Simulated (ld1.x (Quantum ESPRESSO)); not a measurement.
# Pseudopotential generation for Sm: TM, PBEsol

Do these settings give a usable potential? It is generated, then checked for transferability, scattering, ghosts and hardness.

The numbers are computed with ld1.x (Quantum ESPRESSO) 7.5 (PBEsol, scalar-relativistic, spin-unpolarised reference atom).

### Step 1. Starting point

Typed settings, in words:

```
element                 : samarium (Sm, Z = 62)
type                    : norm-conserving Troullier–Martins (Kleinman–Bylander form)
frozen core             : [Xe]
valence charge          : 8
reference configuration : 4f6 5d0 6s2 6p0
partial waves           : 6s (bound): rc 1.70 bohr; 5d (bound, empty): rc 2.30 bohr; 4f (bound): rc 0.85 bohr; 6p (bound, empty): rc 4.05 bohr
local potential         : the p channel
core correction         : not asked for
```

An earlier all-electron run gives the scale for the radii.

All-electron outer shells of the reference configuration (PBEsol, scalar-relativistic, ld1.x):

| shell | level (eV) | outermost node (bohr) | outermost maximum (bohr) |
| --- | --- | --- | --- |
| 5s | -43.30 | 0.69 | 1.27 |
| 5p | -23.25 | 0.74 | 1.43 |
| 6s | -3.60 | 1.70 | 3.66 |
| 4f | -2.51 | – | 0.61 |
| 5d | -1.70 | 0.84 | 2.17 |
| 6p | -1.19 | 2.06 | 4.94 |

### Step 2. Generating the potential

Sm.in

```
 &input
   title='Sm', zed=62., rel=1, dft='PBESOL', iswitch=3,
   config='[Xe] 4f6 5d0 6s2 6p0',
   nld=4, rlderiv=4.40, eminld=-2.0, emaxld=5.0, deld=0.02
 /
 &inputp
   pseudotype=2, tm=.true., lloc=1,
   nlcc=.false.,
   file_pseudopw='Sm.UPF', file_wfcaegen='ae.wfc', file_wfcncgen='nc.wfc', file_beta='beta', file_chi='chi'
 /
4
6S  1  0   2.00   0.00  1.70  1.70  0.0
5D  3  2   0.00   0.00  2.30  2.30  0.0
4F  4  3   6.00   0.00  0.85  0.85  0.0
6P  2  1   0.00   0.00  4.05  4.05  0.0
 &test
   configts(1)='4f6 5d0 6s2 6p0'
 /
```

The run is started by

```console
$ ld1.x < Sm.in > Sm.out
```

The output, Sm.out (without the banner and most projector matrices):

```text
     Program LD1 v.7.5
     --------------------------- All-electron run ----------------------------

     Sm
     scalar relativistic calculation

     atomic number is 62.00
     dft =PBESOL   lsd =0 sic =0 latt =0  beta=0.20 tr2=1.0E-14
     Exchange-correlation= PBESOL
                           (   1   4  10   8   0   0   0)
     mesh =1259 r(mesh) =  99.27220 a.u. xmin = -7.00 dx = 0.01250
     1 Ry =  13.60569312 eV, c = 137.03599908

     n l     nl                  e(Ry)          e(Ha)          e(eV)
     1 0     1S 1( 2.00)     -3429.4609     -1714.7305    -46660.1929
     2 0     2S 1( 2.00)      -560.4290      -280.2145     -7625.0243
     2 1     2P 1( 6.00)      -499.9710      -249.9855     -6802.4517
     3 0     3S 1( 2.00)      -122.7710       -61.3855     -1670.3848
     3 1     3P 1( 6.00)      -103.8747       -51.9373     -1413.2867
     4 0     4S 1( 2.00)       -24.3776       -12.1888      -331.6737
     4 1     4P 1( 6.00)       -18.1675        -9.0837      -247.1809
     3 2     3D 1(10.00)       -78.2849       -39.1424     -1065.1201
     5 0     5S 1( 2.00)        -3.1824        -1.5912       -43.2991
     5 1     5P 1( 6.00)        -1.7085        -0.8543       -23.2454
     4 2     4D 1(10.00)        -9.4584        -4.7292      -128.6883
     4 3     4F 1( 6.00)        -0.1844        -0.0922        -2.5083
     5 2     5D 1( 0.00)        -0.1249        -0.0624        -1.6991
     6 0     6S 1( 2.00)        -0.2646        -0.1323        -3.6004
     6 1     6P 1( 0.00)        -0.0876        -0.0438        -1.1916

     final scf error:  2.8E-15 reached in  29 iterations

     Etot =  -20847.073605 Ry,  -10423.536802 Ha, -283638.885979 eV

     Ekin =   22284.230085 Ry,   11142.115042 Ha,  303192.396016 eV
     Encl =  -50759.764611 Ry,  -25379.882306 Ha, -690621.780299 eV
     Eh   =    8091.569994 Ry,    4045.784997 Ha,  110091.418222 eV
     Exc  =    -463.109072 Ry,    -231.554536 Ha,   -6300.919916 eV

     normalization and overlap integrals

     s(1S/1S) =  1.000000  <r> =   0.0227  <r2> =    0.0007  r(max) =   0.0144
     s(2S/2S) =  1.000000  <r> =   0.0970  <r2> =    0.0111  r(max) =   0.0819
     s(2P/2P) =  1.000000  <r> =   0.0855  <r2> =    0.0089  r(max) =   0.0662
     s(3S/3S) =  1.000000  <r> =   0.2550  <r2> =    0.0743  r(max) =   0.2341
     s(3P/3P) =  1.000000  <r> =   0.2534  <r2> =    0.0744  r(max) =   0.2283
     s(4S/4S) =  1.000000  <r> =   0.5793  <r2> =    0.3787  r(max) =   0.5408
     s(4P/4P) =  1.000000  <r> =   0.6134  <r2> =    0.4280  r(max) =   0.5615
     s(3D/3D) =  1.000000  <r> =   0.2310  <r2> =    0.0628  r(max) =   0.1869
     s(5S/5S) =  1.000000  <r> =   1.4093  <r2> =    2.2363  r(max) =   1.2654
     s(5P/5P) =  1.000000  <r> =   1.6611  <r2> =    3.1422  r(max) =   1.4339
     s(4D/4D) =  1.000000  <r> =   0.6709  <r2> =    0.5225  r(max) =   0.5903
     s(4F/4F) =  1.000000  <r> =   1.0190  <r2> =    1.4706  r(max) =   0.6129
     s(5D/5D) =  1.000000  <r> =   3.3263  <r2> =   13.9297  r(max) =   2.1660
     s(6S/6S) =  1.000000  <r> =   4.2999  <r2> =   20.9977  r(max) =   3.6615
     s(6P/6P) =  1.000000  <r> =   5.9959  <r2> =   41.4113  r(max) =   4.9425

     ------------------------ End of All-electron run ------------------------

     --------------------- Generating NC pseudopotential ---------------------

      Generating local pot.: lloc=1, matching radius rcloc =   4.0500
     Message from routine find_coeff:
     giving up minimization, the error is still 0.9686E+02

      Wfc   6S  rcut= 1.687  Using Troullier-Martins method

      Wfc   5D  rcut= 2.277  Using Troullier-Martins method

      Wfc   4F  rcut= 0.859  Using Troullier-Martins method

     ------------------- End of pseudopotential generation -------------------

     [... the all-electron block is printed once more ...]


     Computing logarithmic derivative in   4.38915
     Message from routine find_coeff:
     giving up minimization, the error is still 0.9686E+02

       Warning: n=4, l=3 expected 0 nodes, found 1
       Setting wfc to zero for this iteration
       (This warning will only be printed once per wavefunction)

     Message from routine run_pseudo:
     Warning: convergence not achieved
     Computing logarithmic derivative in   4.38915
     Computing the partial wave expansion
     R is outside the sphere for l=    0 j= 0.00
       no projector for channel:   1
     R is outside the sphere for l=    2 j= 0.00
     R is outside the sphere for l=    3 j= 0.00

     ---------------------- Testing the pseudopotential ----------------------

     Sm
     scalar relativistic calculation

     atomic number is 62.00   valence charge is  8.00
     dft =PBESOL   lsd =0 sic =0 latt =0  beta=0.20 tr2=1.0E-14
     mesh =1259 r(mesh) =  99.27220 xmin = -7.00 dx = 0.01250

     n l     nl             e AE (Ry)        e PS (Ry)    De AE-PS (Ry)
     4 3     4F   1( 6.00)       -0.18435       -0.18405       -0.00031
     3 2     5D   1( 0.00)       -0.12488       -0.12488        0.00000
     1 0     6S   1( 2.00)       -0.26463       -0.25970       -0.00492
     2 1     6P   1( 0.00)       -0.08758       -0.08759        0.00000

     eps = 1.5E-10  iter =201

     Etot =  -20847.073605 Ry,  -10423.536802 Ha, -283638.885979 eV
     Etotps =   -39.641436 Ry,     -19.820718 Ha,    -539.349218 eV

     Ekin =     178.586820 Ry,      89.293410 Ha,    2429.797475 eV
     Encl =     -71.657197 Ry,     -35.828599 Ha,    -974.945839 eV
     Ehrt =      40.576740 Ry,      20.288370 Ha,     552.074675 eV
     Ecxc =      -8.476877 Ry,      -4.238439 Ha,    -115.333791 eV
     Epseu=    -178.670922 Ry,     -89.335461 Ha,   -2430.941740 eV

     ---------------------- End of pseudopotential test ----------------------
```

Wall time 5.2 s (1 thread of Neoverse-V1, shared host). (Generation and the later configuration tests together.)

All-electron and pseudo partial waves u(r) = r·R(r), from the program's wave files:

```csv
r (bohr),5d AE,5d PS,6p AE,6p PS
0.202,0.1074,0.0031,-0.0670,0.0013
0.405,-0.1866,0.0234,0.0891,0.0053
0.607,-0.1968,0.0717,0.0670,0.0118
0.810,-0.0261,0.1495,-0.0530,0.0210
1.012,0.1644,0.2464,-0.1448,0.0327
1.215,0.3198,0.3471,-0.1813,0.0470
1.418,0.4298,0.4352,-0.1713,0.0639
1.620,0.4999,0.4999,-0.1312,0.0831
1.822,0.5399,0.5397,-0.0744,0.1050
2.025,0.5582,0.5582,-0.0103,0.1294
2.228,0.5613,0.5613,0.0548,0.1564
2.430,0.5544,0.5544,0.1168,0.1857
2.632,0.5412,0.5412,0.1742,0.2171
2.835,0.5243,0.5243,0.2263,0.2503
3.037,0.5054,0.5054,0.2725,0.2841
3.240,0.4855,0.4855,0.3131,0.3176
3.442,0.4653,0.4653,0.3478,0.3491
3.645,0.4447,0.4447,0.3773,0.3775
3.847,0.4242,0.4242,0.4014,0.4014
4.050,0.4038,0.4038,0.4206,0.4206
4.252,0.3836,0.3836,0.4351,0.4351
4.455,0.3636,0.3636,0.4453,0.4453
4.658,0.3440,0.3440,0.4516,0.4516
4.860,0.3249,0.3249,0.4544,0.4544
5.062,0.3062,0.3062,0.4540,0.4540
5.265,0.2881,0.2881,0.4508,0.4508
```

[end of part 1 of 2]
